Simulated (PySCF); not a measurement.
# AlI⁺ at other levels of theory

Aim: see what other levels and later steps give for AlI⁺.

Method: method and basis as typed in the scripts; program: PySCF 2.14.0.

1 further run of the same task is left out (for a known fault of the program).

## 1. Where the work starts

AlI⁺: 2 atoms, charge 1, spin multiplicity 2.

Bond lengths: Al1–I2 2.605 Å.

## 2. The run that the others are compared with

input.py

```python
from pyscf import gto, scf

mol = gto.M(
    atom='Al 0 0 0; I 0 0 2.605',
    basis='3-21g',
    charge=1,
    spin=1,
    verbose=3,
)
mf = scf.UHF(mol)
mf.kernel()
mf.dip_moment()
print('orbital energies (hartree):', [e[max(0, n-3):n+3].round(4) for e, n in zip(mf.mo_energy, mol.nelec)])
```

Started as:

```console
OMP_NUM_THREADS=1 python input.py
```

Output:

```text
WARN: HOMO -0.259260768679032 >= LUMO -0.259260768679032

converged SCF energy = -7127.6499214347  <S^2> = 0.79243099  2S+1 = 2.0419902

WARN: System has nonzero charge 1; the dipole moment is origin-dependent.
Location of origin: [0. 0. 0.]

Dipole moment(X, Y, Z, Debye): -0.00000, -0.00000,  0.91885
orbital energies (hartree): [array([-0.5929, -0.5792, -0.5792, -0.2007, -0.2007, -0.1147]), array([-0.6584, -0.5687, -0.5687, -0.2743, -0.1754, -0.1754])]
```

Wall time 0.87 s (1 thread of Arm Neoverse V1, shared host); peak memory 0.13 GiB.

It gives: E(SCF) = -7127.649921 Eh, ⟨S²⟩ = 0.792.

No relativity is included for the heavy element. The bond length is a typed value, not an optimised one. The dipole of an ion depends on the origin.

## 3. 0.5*hf+0.5*b88,lyp (UKS)

Edit 1 changes functional: none (Hartree–Fock) → 0.5*hf+0.5*b88,lyp; SCF type: UHF → UKS; step after the SCF: none → analyze.

input.py

```python
from pyscf import gto, dft

mol = gto.M(
    atom='Al 0 0 0; I 0 0 2.605',
    basis='3-21g',
    charge=1,
    spin=1,
    verbose=3,
)
mf = dft.UKS(mol, xc='0.5*hf+0.5*b88,lyp')
mf.kernel()
mf.analyze()
print('orbital energies (hartree):', [e[max(0, n-3):n+3].round(4) for e, n in zip(mf.mo_energy, mol.nelec)])
```

Started as:

```console
OMP_NUM_THREADS=1 python input.py
```

Output:

```text
converged SCF energy = -7130.81498750606  <S^2> = 0.76399642  2S+1 = 2.0139478
**** MO energy ****
                             alpha | beta                alpha | beta
MO #1   energy= -1163.25633363712  | -1163.25550017343  occ= 1 | 1
MO #2   energy= -177.464798394594  | -177.464234870559  occ= 1 | 1
MO #3   energy= -166.035107812292  | -166.032891168676  occ= 1 | 1
MO #4   energy= -166.03245099256   | -166.032111228113  occ= 1 | 1
MO #5   energy= -166.03245099256   | -166.032111228113  occ= 1 | 1
MO #6   energy= -56.8977954978711  | -56.8946956515232  occ= 1 | 1
MO #7   energy= -36.7395005921241  | -36.7385674630989  occ= 1 | 1
MO #8   energy= -31.8023326347583  | -31.7990605519448  occ= 1 | 1
MO #9   energy= -31.7955289742327  | -31.7950238504028  occ= 1 | 1
MO #10  energy= -31.7955289742326  | -31.7950238504028  occ= 1 | 1
MO #11  energy= -23.548129102865   | -23.5467222257662  occ= 1 | 1
MO #12  energy= -23.5465155942139  | -23.545388910058   occ= 1 | 1
MO #13  energy= -23.5465155942139  | -23.545388910058   occ= 1 | 1
MO #14  energy= -23.5418914212165  | -23.5416431866085  occ= 1 | 1
MO #15  energy= -23.5418911637792  | -23.5416429294351  occ= 1 | 1
MO #16  energy= -6.92616580437105  | -6.92355992217311  occ= 1 | 1
MO #17  energy= -5.17169684390508  | -5.16478061265293  occ= 1 | 1
MO #18  energy= -5.15321275399403  | -5.15220000198469  occ= 1 | 1
MO #19  energy= -5.15321275399395  | -5.15220000198463  occ= 1 | 1
MO #20  energy= -4.72254533622431  | -4.71700360451302  occ= 1 | 1
MO #21  energy= -3.17676474116589  | -3.17234883739317  occ= 1 | 1
MO #22  energy= -3.17484586332053  | -3.17234883739313  occ= 1 | 1
MO #23  energy= -3.17484586332049  | -3.17052787769436  occ= 1 | 1
MO #24  energy= -2.42240686874488  | -2.41819944556837  occ= 1 | 1
MO #25  energy= -2.41671202459394  | -2.41342259448482  occ= 1 | 1
MO #26  energy= -2.4167120245938   | -2.41342259448479  occ= 1 | 1
MO #27  energy= -2.40107817404498  | -2.40043134121763  occ= 1 | 1
MO #28  energy= -2.40107717466259  | -2.40043032434753  occ= 1 | 1
MO #29  energy= -0.957408318075742 | -0.935815486377877 occ= 1 | 1
MO #30  energy= -0.661531547041852 | -0.621594787254097 occ= 1 | 1
MO #31  energy= -0.534144013551057 | -0.518444246132085 occ= 1 | 1
MO #32  energy= -0.52520761198329  | -0.518444246132069 occ= 1 | 1
MO #33  energy= -0.525207611983277 | -0.371794046687741 occ= 1 | 0
MO #34  energy= -0.267876024517378 | -0.253131981878129 occ= 0 | 0
MO #35  energy= -0.267876024517369 | -0.253131981878087 occ= 0 | 0
MO #36  energy= -0.18640749399129  | -0.160163958409663 occ= 0 | 0
MO #37  energy= -0.00228415631731071 | -0.00149992857951925 occ= 0 | 0
MO #38  energy= 0.0341817040506667 | 0.051388529187668  occ= 0 | 0
MO #39  energy= 0.0561817774550958 | 0.0597818440140821 occ= 0 | 0
MO #40  energy= 0.0561817774551273 | 0.0597818440141178 occ= 0 | 0
MO #41  energy= 0.255771106317224  | 0.2666728434569    occ= 0 | 0
MO #42  energy= 0.293246067470016  | 0.295227600739806  occ= 0 | 0
MO #43  energy= 0.293246067470114  | 0.295227600739869  occ= 0 | 0
MO #44  energy= 0.376381386092016  | 0.384172654738241  occ= 0 | 0

To work with the spin densities directly, `use mulliken_meta_spin()` only printing them here.

 ** Mulliken spin pop alpha/beta on meta-lowdin orthogonal AOs **
 ** Mulliken Spin Density (per atom)  **
spin density of  0 Al =      0.58587
spin density of  1 I =      0.41413
 ** Mulliken pop alpha/beta on meta-lowdin orthogonal AOs **
 ** Mulliken atomic charges   ( Nelec_alpha | Nelec_beta ) **
charge of  0Al =      0.74947  (     6.41820      5.83233 )
charge of  1I =      0.25053  (    26.58180     26.16767 )

WARN: System has nonzero charge 1; the dipole moment is origin-dependent.
Location of origin: [0. 0. 0.]

Dipole moment(X, Y, Z, Debye):  0.00000, -0.00000,  1.54564
orbital energies (hartree): [array([-0.5341, -0.5252, -0.5252, -0.2679, -0.2679, -0.1864]), array([-0.6216, -0.5184, -0.5184, -0.3718, -0.2531, -0.2531])]
```

It took 3.4 s on 1 thread of Arm Neoverse V1, shared host; peak memory 0.22 GiB.

This run: E(SCF) = -7130.814988 Eh, ⟨S²⟩ = 0.764.

## 4. Population analysis

Edit 2 changes step after the SCF: none → analyze.

Changes to input.py since step 2:

```diff
@@ -11,3 +11,3 @@
 mf.kernel()
-mf.dip_moment()
+mf.analyze()
 print('orbital energies (hartree):', [e[max(0, n-3):n+3].round(4) for e, n in zip(mf.mo_energy, mol.nelec)])
```

Started as:

```console
OMP_NUM_THREADS=1 python input.py
```

Output:

```text
converged SCF energy = -7127.6499214347  <S^2> = 0.79243099  2S+1 = 2.0419902
**** MO energy ****
                             alpha | beta                alpha | beta
MO #1   energy= -1170.21517743803  | -1170.21404992797  occ= 1 | 1
MO #2   energy= -180.257074646413  | -180.256310515258  occ= 1 | 1
MO #3   energy= -168.500749504138  | -168.497829772744  occ= 1 | 1
MO #4   energy= -168.498272138845  | -168.497829772744  occ= 1 | 1
MO #5   energy= -168.498272138845  | -168.497394545241  occ= 1 | 1
MO #6   energy= -58.388839024321   | -58.3850065041809  occ= 1 | 1
MO #7   energy= -38.028888623793   | -38.0275290849068  occ= 1 | 1
MO #8   energy= -32.9225964863831  | -32.9172585999177  occ= 1 | 1
MO #9   energy= -32.9159298779082  | -32.9152323712607  occ= 1 | 1
MO #10  energy= -32.915929877908   | -32.9152323712607  occ= 1 | 1
MO #11  energy= -24.3714111895211  | -24.3695702517737  occ= 1 | 1
MO #12  energy= -24.3698178808535  | -24.3683341072328  occ= 1 | 1
MO #13  energy= -24.3698178808534  | -24.3683341072328  occ= 1 | 1
MO #14  energy= -24.3650846410564  | -24.3647765879587  occ= 1 | 1
MO #15  energy= -24.3650846410564  | -24.3647765879586  occ= 1 | 1
MO #16  energy= -7.46070115657166  | -7.45663206555921  occ= 1 | 1
MO #17  energy= -5.59863223294554  | -5.58679684718967  occ= 1 | 1
MO #18  energy= -5.580050776991    | -5.57854758131354  occ= 1 | 1
MO #19  energy= -5.58005077699085  | -5.57854758131347  occ= 1 | 1
MO #20  energy= -5.19336088456939  | -5.18534939871025  occ= 1 | 1
MO #21  energy= -3.49326915904971  | -3.48616991706263  occ= 1 | 1
MO #22  energy= -3.48913096786708  | -3.48616991706258  occ= 1 | 1
MO #23  energy= -3.48913096786704  | -3.48459225198677  occ= 1 | 1
MO #24  energy= -2.63876282222539  | -2.63265619202364  occ= 1 | 1
MO #25  energy= -2.63289793347762  | -2.62804468391389  occ= 1 | 1
MO #26  energy= -2.63289793347759  | -2.62804468391359  occ= 1 | 1
MO #27  energy= -2.61650061094023  | -2.61554977308999  occ= 1 | 1
MO #28  energy= -2.61650061094001  | -2.61554977308978  occ= 1 | 1
MO #29  energy= -1.06872362483184  | -1.03255116127543  occ= 1 | 1
MO #30  energy= -0.724752771146191 | -0.658385963859592 occ= 1 | 1
MO #31  energy= -0.592939727076975 | -0.568698376783077 occ= 1 | 1
MO #32  energy= -0.579161869018891 | -0.568698376783055 occ= 1 | 1
MO #33  energy= -0.579161869018848 | -0.274288746231785 occ= 1 | 0
MO #34  energy= -0.200650094979352 | -0.175381161607207 occ= 0 | 0
MO #35  energy= -0.200650094979337 | -0.175381161607153 occ= 0 | 0
MO #36  energy= -0.11470106307171  | -0.0739734632007807 occ= 0 | 0
MO #37  energy= 0.0646602865455732 | 0.0721744765060185 occ= 0 | 0
MO #38  energy= 0.110327773924317  | 0.145920366105176  occ= 0 | 0
MO #39  energy= 0.134427382503731  | 0.145920366105228  occ= 0 | 0
MO #40  energy= 0.134427382503754  | 0.152488498988705  occ= 0 | 0
MO #41  energy= 0.374588024774655  | 0.394248365931907  occ= 0 | 0
MO #42  energy= 0.411549412517833  | 0.415034670982248  occ= 0 | 0
MO #43  energy= 0.411549412517996  | 0.415034670982474  occ= 0 | 0
MO #44  energy= 0.498831330635466  | 0.513496169907913  occ= 0 | 0

To work with the spin densities directly, `use mulliken_meta_spin()` only printing them here.

 ** Mulliken spin pop alpha/beta on meta-lowdin orthogonal AOs **
 ** Mulliken Spin Density (per atom)  **
spin density of  0 Al =      0.58027
spin density of  1 I =      0.41973
 ** Mulliken pop alpha/beta on meta-lowdin orthogonal AOs **
 ** Mulliken atomic charges   ( Nelec_alpha | Nelec_beta ) **
charge of  0Al =      0.79553  (     6.39237      5.81210 )
charge of  1I =      0.20447  (    26.60763     26.18790 )

WARN: System has nonzero charge 1; the dipole moment is origin-dependent.
Location of origin: [0. 0. 0.]

Dipole moment(X, Y, Z, Debye): -0.00000, -0.00000,  0.91885
orbital energies (hartree): [array([-0.5929, -0.5792, -0.5792, -0.2007, -0.2007, -0.1147]), array([-0.6584, -0.5687, -0.5687, -0.2743, -0.1754, -0.1754])]
```

Wall time 0.96 s (1 thread of Arm Neoverse V1, shared host).

Outcome: E(SCF) = -7127.649921 Eh (no change), ⟨S²⟩ = 0.792.

## 5. Frequency run

Edit 3 changes step after the SCF: none → frequency.

Changes to input.py since step 2:

```diff
@@ -1,2 +1,3 @@
 from pyscf import gto, scf
+from pyscf.hessian import thermo
 
@@ -11,2 +12,4 @@
 mf.kernel()
+hess = mf.Hessian().kernel()
+print('wavenumber (cm^-1) =', thermo.harmonic_analysis(mol, hess)['freq_wavenumber'].round(1))
 mf.dip_moment()
```

Started as:

```console
OMP_NUM_THREADS=1 python input.py
```

Output:

```text
WARN: HOMO -0.259260768679032 >= LUMO -0.259260768679032

converged SCF energy = -7127.6499214347  <S^2> = 0.79243099  2S+1 = 2.0419902
wavenumber (cm^-1) = [193.2]

WARN: System has nonzero charge 1; the dipole moment is origin-dependent.
Location of origin: [0. 0. 0.]

Dipole moment(X, Y, Z, Debye): -0.00000, -0.00000,  0.91885
orbital energies (hartree): [array([-0.5929, -0.5792, -0.5792, -0.2007, -0.2007, -0.1147]), array([-0.6584, -0.5687, -0.5687, -0.2743, -0.1754, -0.1754])]
```

Wall time 9 s (1 thread of Arm Neoverse V1, shared host).

This run: E(SCF) = -7127.649921 Eh (no change), ⟨S²⟩ = 0.792, wavenumbers 193 cm⁻¹.

The bond length is a typed value, not an optimised one, so the wavenumber is not that of the minimum.

(Part 1 of 2 ends here.)
